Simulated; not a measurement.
**TiIn5: one candidate of a structure search**

Aim: relax a trial structure of TiIn5 and see where it ends.

Method: DFT PBE, scalar-relativistic, plane waves, PAW.

## Step 1: The structure to begin with

It takes space group F-43m (No. 216, cubic). The conventional cell has a = 8.190 Å, b = 8.190 Å, c = 8.190 Å, α = 90.00°, β = 90.00°, γ = 90.00°. Around Ti (site symmetry -43m) lie 16 In at 3.40 to 3.55 Å. In (site symmetry 3m) has 6 In at 2.90 Å as nearest neighbours. In (site symmetry -43m) is surrounded by 12 In at 3.40 Å and 4 Ti at 3.55 Å.

Structure file:

```
CELL_PARAMETERS angstrom
0.00000 4.09486 4.09486
4.09486 0.00000 4.09486
4.09486 4.09486 0.00000
ATOMIC_POSITIONS crystal
Ti 0.00000 0.00000 0.00000
In 0.37500 0.37500 0.87500
In 0.37500 0.87500 0.37500
In 0.87500 0.37500 0.37500
In 0.37500 0.37500 0.37500
In 0.75000 0.75000 0.75000
```

A structure generator made this guess: species swapped into a database cell of LuCu5 (F-43m, No. 216), with Ti on the Lu sites and In on the Cu sites. Lengths come from tabulated atomic sizes and are only a guess.

## Step 2: A first look at the guess

Contents of input.yaml:

```yaml
crystal:
  lattice:
    - [0.0, 4.0948589, 4.0948589]
    - [4.0948589, 0.0, 4.0948589]
    - [4.0948589, 4.0948589, 0.0]
  atoms:
    - { symbol: Ti, position: [0.0, 0.0, 0.0] }
    - { symbol: In, position: [0.375, 0.375, 0.875] }
    - { symbol: In, position: [0.375, 0.875, 0.375] }
    - { symbol: In, position: [0.875, 0.375, 0.375] }
    - { symbol: In, position: [0.375, 0.375, 0.375] }
    - { symbol: In, position: [0.75, 0.75, 0.75] }
basis:
  ecutwfc: 420
kpoints:
  mp_grid: { grid: [4, 4, 4] }
hamiltonian:
  xc: pbe
scf:
  occupations: { method: gaussian, width: 0.1 }
  lower_state_search: "off"
output:
  forces: true
  stress: true
  eigenvalues: true
```

Launch:

```bash
dft run input.yaml --threads 1 --pin off --max-ram 2560MiB --backend cpu --events-out ev --progress --plain --runs-dir out
```

What it wrote, shortened:

```text
[...]
SCF converged after 7 iterations
Free energy (F): -30487.051786 eV
[...]
E sigma→0 (E₀):  -30487.026207 eV
Entropy (-TS):   -0.051158 eV (-8.526 meV/atom)
Fermi energy:    11.647742 eV
[...]
--- Forces (eV/Å), atoms counted from 1 ---
  atom   1  Ti     0.00000000     0.00000000     0.00000000
  atom   2  In     0.06426843     0.06426843    -0.06426843
  atom   3  In     0.06426843    -0.06426843     0.06426843
  atom   4  In    -0.06426843     0.06426843     0.06426843
  atom   5  In    -0.06426843    -0.06426843    -0.06426843
  atom   6  In     0.00000000    -0.00000000     0.00000000
[...]
--- Stress (GPa, compression-positive) ---
        5.387806      -0.000000      -0.000000
        0.000000       5.387806       0.000000
       -0.000000       0.000000       5.387806
  P = ⅓ Tr σ = 5.3878 GPa (53.878 kbar)
--- Band table (eV; the first three rows and the last of 8) ---
[...]
```

Wall time 2 s (1 thread of Intel Xeon 6975P-C (Granite Rapids), shared host); peak memory 0.42 GiB.

From the probe: pressure 5.4 GPa, largest force 0.11 eV/Å, gap on this mesh none (metal). A cheap, loose relaxation comes first.

## Step 3: A loose first relaxation

input.yaml: that of step 2 with these lines changed.

```diff
@@ -25 +25,6 @@
   eigenvalues: true
+relax:
+  adjacent_minimum: "off"
+  f_tol: 0.04
+  max_steps: 70
+  cell: { stress_tol: 0.4 }
```

Launch:

```bash
dft run input.yaml --threads 1 --pin off --max-ram 2560MiB --backend cpu --events-out ev --progress --plain --runs-dir out
```

What it wrote:

```text
Warning: RAYON_NUM_THREADS=1 ignored (pool sized by the plan → 1); use --threads N
Engine: dft, x86_64-unknown-linux-gnu
Pseudopotentials: kind: paw
Pseudopotential: Ti, paw, valence charge 12, recommended cutoff 420 eV (normal), Ti.paw
Pseudopotential: In, paw, valence charge 13, recommended cutoff 420 eV (normal), In.paw
Functional definition: PBE
  parameter kappa = 0.804
  parameter beta = 0.06672455060314922
  exchange = pbe_x(kappa = kappa, mu = beta*pi^2/3)
  correlation = pbe_c(beta = beta)
Crystal: 6 atoms, lattice volume = 137.324 Å³
Basis set: ecut = 420 eV, 2733 PW (Γ), exchange–correlation on 80×80×80 points (8 copies of the dense FFT grid, shifted against one another)
Bands: 47, of which v1, the nominal top of the filled ones, is band 39 counted from 1 (38 counted from 0)
Symmetry: 24 space group operations
Space group: F-43m (ITA 216), of the structure as read, at distance tolerance 5.2e-5 Å
k-points: 8 of 64 (time reversal used)
Non-local potential: Ti, projectors of the file, l = 0: 3, l = 1: 2, l = 2: 3, l = 3: 1
Non-local potential: In, projectors of the file, l = 0: 2, l = 1: 2, l = 2: 2, l = 3: 2
PAW form: soft (Blöchl's): semilocal exchange-correlation on the pseudo side does not see the compensation charge
PAW one-centre angular grid: Ti, 590 points (default); XC on 64 Gauss nodes
PAW one-centre angular grid: In, 590 points (default); XC on 64 Gauss nodes
Initial density: superposition of atomic densities (neutral atoms: chi_scale 0, normalization atom), corrected by the library's trained network
Initial wavefunctions: pseudopotential atomic-orbital guess
Functional: x = pbe(κ = 0.804, μ = 0.2195149727645171), c = pbe(β = 0.06672455060314922)
SCF iter   1: F=—  HF=-30487.078295 eV  |F-HF|=—  |Δ(HF+E_count)|=         —  Δρ=1.04e-2  dr2=3.36e-1  ethr=1.77e-3  ⟨swp⟩=7.2  Hψ=1621  notcnv=0
preconditioner: auto → Kerker (q_TF=auto, 2.478 Å⁻¹)  [metal: Δε(μ)=0.083 eV  Ē_g=13.554 eV  σ=0.100 eV  W_gap=0.44  n_scr=26 (ndim 8)  ℏωp=26.3 eV  f_vac=0.000  D(μ)=8.93/eV (n_scr^D=88)]
SCF iter   2: F=—  HF=-30487.059562 eV  |F-HF|=—  |Δ(HF+E_count)|=   1.87e-2  Δρ=5.66e-3  dr2=1.03e-1  ethr=4.36e-4  ⟨swp⟩=2.0  Hψ=466  notcnv=0  defer=1
SCF iter   3: F=—  HF=-30487.051709 eV  |F-HF|=—  |Δ(HF+E_count)|=   7.85e-3  Δρ=5.64e-4  dr2=3.93e-4  ethr=1.34e-4  ⟨swp⟩=2.0  Hψ=378  notcnv=0  defer=1
SCF iter   4: F=—  HF=-30487.051771 eV  |F-HF|=—  |Δ(HF+E_count)|=   6.25e-5  Δρ=2.12e-4  dr2=1.21e-4  ethr=5.11e-7  ⟨swp⟩=2.0  Hψ=662  notcnv=0  defer=1
SCF iter   5: F=—  HF=-30487.051761 eV  |F-HF|=—  |Δ(HF+E_count)|=   1.02e-5  Δρ=5.30e-5  dr2=6.69e-6  ethr=1.57e-7  ⟨swp⟩=1.8  Hψ=370  notcnv=0  defer=1
SCF iter   6: F=—  HF=-30487.051786 eV  |F-HF|=—  |Δ(HF+E_count)|=   2.44e-5  Δρ=1.01e-5  dr2=1.91e-7  ethr=8.68e-9  ⟨swp⟩=2.8  Hψ=596  notcnv=0  defer=6
SCF iter   7: F=-30487.051786 eV  HF=-30487.051786 eV  |F-HF|=7.68e-9  |Δ(HF+E_count)|=   5.95e-8  Δρ=2.48e-6  dr2=1.23e-8  ethr=1.30e-10  ⟨swp⟩=8.8  Hψ=1371  notcnv=0
SCF 1 converged in 7 iterations: F = -30487.051786 eV  dr2 = 1.23e-8
relax step   1: F+E_penalty+E_count = -30487.05178559 eV  Δ(F+E_penalty+E_count) = +0.000e0 eV  max|allowed force component| = 6.427e-2 eV/Å  Δτ_max = 0.0000 Å  P = +5.388 GPa  Ω = 137.324 Å³  (7 SCF iters, dr2 threshold 1.00e-7 eV, accepted)
Crystal: 6 atoms, lattice volume = 154.644 Å³
Basis set: ecut = 420 eV, 2975 PW (Γ), exchange–correlation on 80×80×80 points (8 copies of the dense FFT grid, shifted against one another)
Initial density: handed on by an earlier stage of this run
Initial wavefunctions: those handed on with the density
iter 1 solved again at ethr=8.12e-4 eV; its pass at ethr=3.10e-3 eV (dr2=6.26e-1 eV) is discarded
SCF iter   1: F=—  HF=-30487.269573 eV  |F-HF|=—  |Δ(HF+E_count)|=         —  Δρ=1.16e-2  dr2=6.27e-1  ethr=8.12e-4  ⟨swp⟩=1.0  Hψ=2058  notcnv=0
preconditioner: auto → Kerker (q_TF=auto, 2.429 Å⁻¹)  [metal: Δε(μ)=0.056 eV  Ē_g=13.207 eV  σ=0.100 eV  W_gap=0.29  n_scr=26 (ndim 8)  ℏωp=24.8 eV  f_vac=0.000  D(μ)=7.75/eV (n_scr^D=64)]
SCF iter   2: F=—  HF=-30487.231967 eV  |F-HF|=—  |Δ(HF+E_count)|=   3.76e-2  Δρ=5.83e-3  dr2=1.70e-1  ethr=8.12e-4  ⟨swp⟩=1.1  Hψ=378  notcnv=0
SCF iter   3: F=—  HF=-30487.216746 eV  |F-HF|=—  |Δ(HF+E_count)|=   1.52e-2  Δρ=8.81e-4  dr2=1.57e-3  ethr=2.21e-4  ⟨swp⟩=1.6  Hψ=382  notcnv=0
SCF iter   4: F=—  HF=-30487.216421 eV  |F-HF|=—  |Δ(HF+E_count)|=   3.25e-4  Δρ=2.76e-4  dr2=1.29e-4  ethr=2.04e-6  ⟨swp⟩=2.8  Hψ=692  notcnv=0
SCF iter   5: F=—  HF=-30487.216408 eV  |F-HF|=—  |Δ(HF+E_count)|=   1.32e-5  Δρ=5.40e-5  dr2=8.20e-6  ethr=1.68e-7  ⟨swp⟩=3.0  Hψ=691  notcnv=0
SCF iter   6: F=—  HF=-30487.216409 eV  |F-HF|=—  |Δ(HF+E_count)|=   6.26e-7  Δρ=1.86e-5  dr2=8.24e-7  ethr=7.79e-10  ⟨swp⟩=8.1  Hψ=1507  notcnv=0
SCF iter   7: F=-30487.216409 eV  HF=-30487.216409 eV  |F-HF|=5.32e-8  |Δ(HF+E_count)|=   6.02e-8  Δρ=5.68e-6  dr2=7.60e-8  ethr=7.79e-10  ⟨swp⟩=4.0  Hψ=1062  notcnv=0
SCF 2 converged in 7 iterations: F = -30487.216409 eV  dr2 = 7.60e-8
relax step   2: F+E_penalty+E_count = -30487.21640875 eV  Δ(F+E_penalty+E_count) = -1.646e-1 eV  max|allowed force component| = 8.379e-2 eV/Å  Δτ_max = 0.0122 Å  P = -1.423 GPa  Ω = 154.644 Å³  energy of the carried Pulay correction = -4.787e-3 eV  (7 SCF iters, dr2 threshold 6.00e-7 eV, accepted)
Crystal: 6 atoms, lattice volume = 150.728 Å³
Basis set: ecut = 420 eV, 2891 PW (Γ), exchange–correlation on 80×80×80 points (8 copies of the dense FFT grid, shifted against one another)
iter 1 solved again at ethr=2.64e-5 eV; its pass at ethr=3.10e-3 eV (dr2=2.04e-2 eV) is discarded
SCF iter   1: F=—  HF=-30487.242724 eV  |F-HF|=—  |Δ(HF+E_count)|=         —  Δρ=2.18e-3  dr2=2.02e-2  ethr=2.64e-5  ⟨swp⟩=1.0  Hψ=1986  notcnv=0
preconditioner: auto → Kerker (q_TF=auto, 2.439 Å⁻¹)  [metal: Δε(μ)=0.070 eV  Ē_g=13.079 eV  σ=0.100 eV  W_gap=0.38  n_scr=26 (ndim 8)  ℏωp=25.1 eV  f_vac=0.000  D(μ)=10.22/eV (n_scr^D=112)]
SCF iter   2: F=—  HF=-30487.241452 eV  |F-HF|=—  |Δ(HF+E_count)|=   1.27e-3  Δρ=1.11e-3  dr2=5.58e-3  ethr=2.62e-5  ⟨swp⟩=1.1  Hψ=378  notcnv=0
SCF iter   3: F=—  HF=-30487.240938 eV  |F-HF|=—  |Δ(HF+E_count)|=   5.14e-4  Δρ=1.40e-4  dr2=5.71e-5  ethr=7.25e-6  ⟨swp⟩=1.5  Hψ=381  notcnv=0
SCF iter   4: F=—  HF=-30487.240935 eV  |F-HF|=—  |Δ(HF+E_count)|=   2.84e-6  Δρ=5.57e-5  dr2=5.73e-6  ethr=7.41e-8  ⟨swp⟩=3.0  Hψ=684  notcnv=0
iter 5 did not close the SCF: its close was put off for the readings that it lacked (scf_convergence_deferred on its scf_iter line)
SCF iter   5: F=-30487.240934 eV  HF=-30487.240934 eV  |F-HF|=3.84e-8  |Δ(HF+E_count)|=   9.04e-7  Δρ=8.65e-6  dr2=1.61e-7  ethr=7.44e-9  ⟨swp⟩=2.0  Hψ=402  notcnv=0
SCF iter   6: F=-30487.240934 eV  HF=-30487.240934 eV  |F-HF|=2.72e-9  |Δ(HF+E_count)|=   1.08e-8  Δρ=2.48e-6  dr2=1.12e-8  ethr=2.09e-10  ⟨swp⟩=2.1  Hψ=1403  notcnv=0
SCF 3 converged in 6 iterations: F = -30487.240934 eV  dr2 = 1.12e-8
relax step   3: F+E_penalty+E_count = -30487.24093419 eV  Δ(F+E_penalty+E_count) = -2.453e-2 eV  max|allowed force component| = 1.855e-2 eV/Å  Δτ_max = 0.0092 Å  P = -0.283 GPa  Ω = 150.728 Å³  energy of the carried Pulay correction = -3.755e-3 eV  (6 SCF iters, dr2 threshold 6.00e-7 eV, accepted)
Initial wavefunctions: pseudopotential atomic-orbital guess (no wavefunctions were taken with the density)
iter 1 solved again at ethr=2.53e-7 eV; its pass at ethr=3.10e-3 eV (dr2=1.95e-4 eV) is discarded
SCF iter   1: F=—  HF=-30487.243864 eV  |F-HF|=—  |Δ(HF+E_count)|=         —  Δρ=2.03e-4  dr2=7.30e-6  ethr=2.53e-7  ⟨swp⟩=2.9  Hψ=2411  notcnv=0
preconditioner: auto → Kerker (q_TF=auto, 2.439 Å⁻¹)  [metal: Δε(μ)=0.069 eV  Ē_g=13.112 eV  σ=0.100 eV  W_gap=0.37  n_scr=26 (ndim 8)  ℏωp=25.1 eV  f_vac=0.000  D(μ)=9.93/eV (n_scr^D=112)]
SCF iter   2: F=—  HF=-30487.243987 eV  |F-HF|=—  |Δ(HF+E_count)|=   1.23e-4  Δρ=1.00e-4  dr2=1.86e-6  ethr=9.48e-9  ⟨swp⟩=2.0  Hψ=599  notcnv=0
SCF iter   3: F=—  HF=-30487.244031 eV  |F-HF|=—  |Δ(HF+E_count)|=   4.40e-5  Δρ=2.05e-5  dr2=2.16e-7  ethr=2.41e-9  ⟨swp⟩=2.1  Hψ=597  notcnv=0
iter 4 did not close the SCF: its close was put off for the readings that it lacked (scf_convergence_deferred on its scf_iter line)
SCF iter   4: F=-30487.244032 eV  HF=-30487.244032 eV  |F-HF|=2.96e-9  |Δ(HF+E_count)|=   1.12e-6  Δρ=1.45e-6  dr2=3.70e-9  ethr=2.81e-10  ⟨swp⟩=2.8  Hψ=624  notcnv=0
iter 5 did not close the SCF: its close was put off for the readings that it lacked (scf_convergence_deferred on its scf_iter line)
SCF iter   5: F=-30487.244032 eV  HF=-30487.244032 eV  |F-HF|=9.82e-11  |Δ(HF+E_count)|=   5.10e-9  Δρ=3.17e-7  dr2=1.90e-10  ethr=4.81e-12  ⟨swp⟩=2.4  Hψ=650  notcnv=0
SCF iter   6: F=-30487.244032 eV  HF=-30487.244032 eV  |F-HF|=1.46e-11  |Δ(HF+E_count)|=    0.00e0  Δρ=7.54e-8  dr2=1.11e-11  ethr=1.00e-12  ⟨swp⟩=2.0  Hψ=1064  notcnv=0
SCF 4 converged in 6 iterations: F = -30487.244032 eV  dr2 = 1.11e-11
relax step   4: F+E_penalty+E_count = -30487.24403205 eV  Δ(F+E_penalty+E_count) = -3.098e-3 eV  max|allowed force component| = 1.856e-2 eV/Å  Δτ_max = 0.0000 Å  P = -0.298 GPa  Ω = 150.728 Å³  stress off target by 2.98e-1 GPa  SCF on the basis re-selected at this cell (its energy is not comparable with the rows above)  (6 SCF iters)
basis re-selected at this cell: Δ(F+E_penalty+E_count) = -3.098e-3 eV, ΔP = -0.015 GPa vs the last step (what re-selecting the basis moved, of the pressure what is left beyond the Pulay correction that the steps carried, after the strain that the cell walked since its last selection, with what the two solves' SCF thresholds leave and, on support functions, any second-order correction that the steps lacked; it is no measure of the basis error at this ecutwfc). This SCF's stress stands 2.98e-1 GPa from its target on what of the cell is left free (relax.cell.stress_tol is 4.00e-1 GPa) and its largest allowed force component is 1.86e-2 eV/Å (relax.f_tol is 4.00e-2 eV/Å): within both
SCF converged after 6 iterations
Free energy (F): -30487.244032 eV
Harris-Foulkes:  -30487.244032 eV  (|F-HF|=1.46e-11)
Internal energy: -30487.194388 eV  (E = F + TS)
E sigma→0 (E₀):  -30487.219210 eV
Entropy (-TS):   -0.049644 eV (-8.274 meV/atom)
Fermi energy:    10.282186 eV
--- Per-component energies (eV) ---
  E_band       = -308.310748
  E_kinetic    = 1478.237783
  E_local      = -6438.356949  (includes V_loc(G=0)·N_el)
  E_nonlocal   = 1842.485341
  E_hartree    = 2551.221447
  E_xc         = -1174.345529
  E_vxc        = -618.319620  (∫ρ·V_xc dr)
  E_paw        = -21814.119358  (= ΣΔE_a)
  E_vpaw       = -1674.800404  (= ΣTr[D̂ρ^β])
  E_aug_tail   = 0.000255  (compensation charges beyond the density's cutoff)
  E_ewald      = -6932.317378
  E_smearing   = -0.049644  (= −TS)
  E_closure    = -0.000000  (closes the sum)
  Σ components = -30487.244032   (vs F -30487.244032, Δ=0.00e0)
--- Forces (eV/Å), atoms counted from 1 ---
  atom   1  Ti     0.00000000     0.00000000     0.00000000
  atom   2  In     0.01855756     0.01855756    -0.01855756
  atom   3  In     0.01855756    -0.01855756     0.01855756
  atom   4  In    -0.01855756     0.01855756     0.01855756
  atom   5  In    -0.01855756    -0.01855756    -0.01855756
  atom   6  In    -0.00000000    -0.00000000    -0.00000000
  max |Σ_I F_I| component: 1.11e-16 eV/Å
--- Stress (GPa, compression-positive) ---
       -0.298328      -0.000000      -0.000000
       -0.000000      -0.298328       0.000000
       -0.000000       0.000000      -0.298328
  P = ⅓ Tr σ = -0.2983 GPa (-2.983 kbar)
--- Band table (eV; the first three rows and the last of 8) ---
  k-point 0: bands = ["-47.3248", "-23.5637", "-23.5637", "-23.5637", "-4.8632", "-4.5725", "-4.5725", "-4.5725", "-4.5146", "-4.5146", "-4.2088", "-4.2088", "-4.2088", "-4.0151", "-4.0151", "-3.9881", "-3.9881", "-3.9881", "-3.9649", "-3.9649", "-3.9649", "-3.8699", "-3.8699", "-3.8699", "-3.8695", "-3.8695", "-3.6690", "-3.6690", "-3.6690", "0.8821", "6.4430", "7.5378", "7.6256", "7.6256", "7.6256", "8.2404", "8.2404", "8.2404", "9.4148", "9.4148", "11.4013", "11.4013", "11.4013", "12.0225", "12.0225", "12.0225", "12.4473"]
  k-point 1: bands = ["-47.3248", "-23.5637", "-23.5637", "-23.5637", "-4.7811", "-4.5404", "-4.5339", "-4.5339", "-4.4347", "-4.4347", "-4.2188", "-4.1883", "-4.1883", "-4.0468", "-4.0442", "-4.0442", "-3.9862", "-3.9862", "-3.9658", "-3.9621", "-3.9621", "-3.9140", "-3.9045", "-3.9045", "-3.8638", "-3.8638", "-3.7726", "-3.7726", "-3.6691", "1.2648", "4.6673", "6.4327", "7.1385", "7.1385", "8.4885", "8.5079", "8.5079", "9.8631", "9.8631", "10.2071", "11.0565", "11.0565", "11.2761", "11.9177", "11.9177", "12.2877", "14.2086"]
  k-point 2: bands = ["-47.3248", "-23.5637", "-23.5637", "-23.5637", "-4.7015", "-4.5172", "-4.5172", "-4.4358", "-4.2282", "-4.2247", "-4.2247", "-4.2137", "-4.1905", "-4.1905", "-4.0826", "-4.0826", "-4.0321", "-4.0321", "-3.9849", "-3.9849", "-3.9666", "-3.9495", "-3.9495", "-3.9205", "-3.8973", "-3.8973", "-3.8290", "-3.8290", "-3.6691", "2.0702", "3.0878", "6.1272", "6.9087", "6.9087", "8.3844", "8.3844", "8.5716", "10.2320", "10.2320", "11.1309", "11.2926", "11.2926", "12.0676", "12.7843", "12.7843", "12.9308", "13.4073"]
  k-point 7: bands = ["-47.3248", "-23.5637", "-23.5637", "-23.5637", "-4.4913", "-4.4785", "-4.4678", "-4.4676", "-4.2717", "-4.2530", "-4.2484", "-4.2253", "-4.1602", "-4.1172", "-4.1151", "-4.0995", "-4.0868", "-4.0367", "-4.0015", "-3.9764", "-3.9434", "-3.9351", "-3.9283", "-3.9070", "-3.8939", "-3.8820", "-3.8706", "-3.8607", "-3.8588", "2.9815", "2.9935", "4.2789", "5.2980", "7.8523", "8.6643", "9.1603", "9.3082", "10.4872", "10.6541", "10.9082", "11.0957", "11.2963", "12.7437", "12.7867", "13.1917", "13.9413", "14.0530"]
--- Relaxed structure (3 steps of the walk, 3 accepted, 1 SCFs on fresh bases) ---
  F+E_penalty+E_count = -30487.24403205 eV   max|allowed force component| = 1.856e-2 eV/Å   (the final SCF, on the basis selected at the relaxed cell)
  cell:  # Å, volume = 150.7282 Å³
    - [-2.171902329021745e-33, 4.223976532624404, 4.223976532624404]
    - [4.223976532624404, 5.604909236185145e-34, 4.223976532624404]
    - [4.223976532624404, 4.223976532624404, 5.0125722373610364e-33]
  atoms:
    - { symbol: Ti, position: [-1.7651437228366938e-20, 1.765143722836698e-20, -8.825718614183086e-20] }
    - { symbol: In, position: [0.3747816962350374, 0.3747816962350374, 0.8756549112948877] }
    - { symbol: In, position: [0.3747816962350374, 0.8756549112948877, 0.37478169623503743] }
    - { symbol: In, position: [0.8756549112948877, 0.3747816962350374, 0.37478169623503743] }
    - { symbol: In, position: [0.3747816962350374, 0.3747816962350374, 0.3747816962350374] }
    - { symbol: In, position: [0.7499999999999999, 0.7499999999999999, 0.7499999999999999] }
```

Wall time 8.9 s (1 thread of Intel Xeon 6975P-C (Granite Rapids), shared host); peak memory 0.46 GiB.

Step by step:

```csv
step,E - E(step 1) (eV/cell),largest force component (eV/Å),pressure (GPa),volume (Å³)
1,0.0000,0.0643,5.39,137.32
2,-0.1646,0.0838,-1.42,154.64
3,-0.1891,0.0185,-0.28,150.73
4,-0.1922,0.0186,-0.30,150.73
```

Step 1 is the start. Step 4 repeats the geometry before it on a plane-wave basis chosen anew for that cell, so its energy need not be comparable with the rows above.

Lengths and angles in the start's conventional setting:

|  | before | after | change |
| --- | --- | --- | --- |
| a (Å) | 8.190 | 8.448 | +3.2 % |
| b (Å) | 8.190 | 8.448 | +3.2 % |
| c (Å) | 8.190 | 8.448 | +3.2 % |
| volume (Å³/atom) | 22.89 | 25.12 | +9.8 % |
| shortest distance (Å) | 2.896 | 2.982 | +3.0 % |
| space group (0.01 Å) | F-43m | F-43m | same |

The run keeps the 24 symmetry operations of the start, so it could not have lowered the symmetry.

## Step 4: Spin check on a coarse mesh

Contents of input.yaml:

```yaml
crystal:
  lattice:
    - [0.0, 4.2239765326, 4.2239765326]
    - [4.2239765326, 0.0, 4.2239765326]
    - [4.2239765326, 4.2239765326, 0.0]
  atoms:
    - { symbol: Ti, position: [0.0, 0.0, 0.0], spin: 1.0 }
    - { symbol: In, position: [0.6252183038, 0.6252183038, 0.6252183038] }
    - { symbol: In, position: [0.1243450887, 0.6252183038, 0.6252183038] }
    - { symbol: In, position: [0.6252183038, 0.6252183038, 0.1243450887] }
    - { symbol: In, position: [0.6252183038, 0.1243450887, 0.6252183038] }
    - { symbol: In, position: [0.25, 0.25, 0.25] }
basis:
  ecutwfc: 420
kpoints:
  mp_grid: { grid: [4, 4, 4] }
hamiltonian:
  xc: pbe
scf:
  occupations: { method: gaussian, width: 0.1 }
  lower_state_search: "off"
output:
  forces: true
  stress: true
  eigenvalues: true
  populations: true
magnetization:
  spin_polarized: true
```

Launch:

```bash
dft run input.yaml --threads 1 --pin off --max-ram 2560MiB --backend cpu --events-out ev --progress --plain --runs-dir out
```

What it wrote, shortened:

```text
[...]
SCF converged after 14 iterations
an eigenvalue changed by more than its tolerance at an iteration that met the thresholds in force, so the SCF went on 1 time: the last check found none over its tolerance
Magnetization: 1.6447 μB (39.3224 up, 37.6776 down)
Absolute magnetization: 2.1571 μB (∫|ρ↑−ρ↓|, with the PAW one-centre terms)
[...]
        0.000000       0.260774       0.000000
       -0.000000       0.000000       0.260774
  P = ⅓ Tr σ = 0.2608 GPa (2.608 kbar)
--- Band table (eV; the first three rows and the last of 16) ---
[...]
--- Löwdin populations: 6 sites ---
  site symbol       q [e]    m [muB]
     0     Ti     11.1592     1.8268
     1     In     13.1672    -0.0623
     2     In     13.1672    -0.0623
     3     In     13.1672    -0.0623
     4     In     13.1672    -0.0623
     5     In     13.0002     0.0431
  spilling = 0.002231 (of n_electrons = 77.000000)
```

Wall time 7.6 s (1 thread of Intel Xeon 6975P-C (Granite Rapids), shared host); peak memory 0.48 GiB.

Site by site:

```csv
atom,moment in the atom's sphere (μB),Löwdin electrons
Ti1,1.60,11.16
In2,-0.03,13.17
In3,-0.03,13.17
In4,-0.03,13.17
In5,-0.03,13.17
In6,0.01,13.00
```

The Löwdin counts miss 0.17 of the 77 electrons, which the atomic orbitals do not span, so they are no charges.

The same cell is solved with trial moments on Ti. The largest site moment that stays is 1.60 μB and the cell's total 1.64 μB. The workflow keeps spin only above 0.25 μB on a site, so spin is kept from here on.

(Continued in part 2 of 3.)
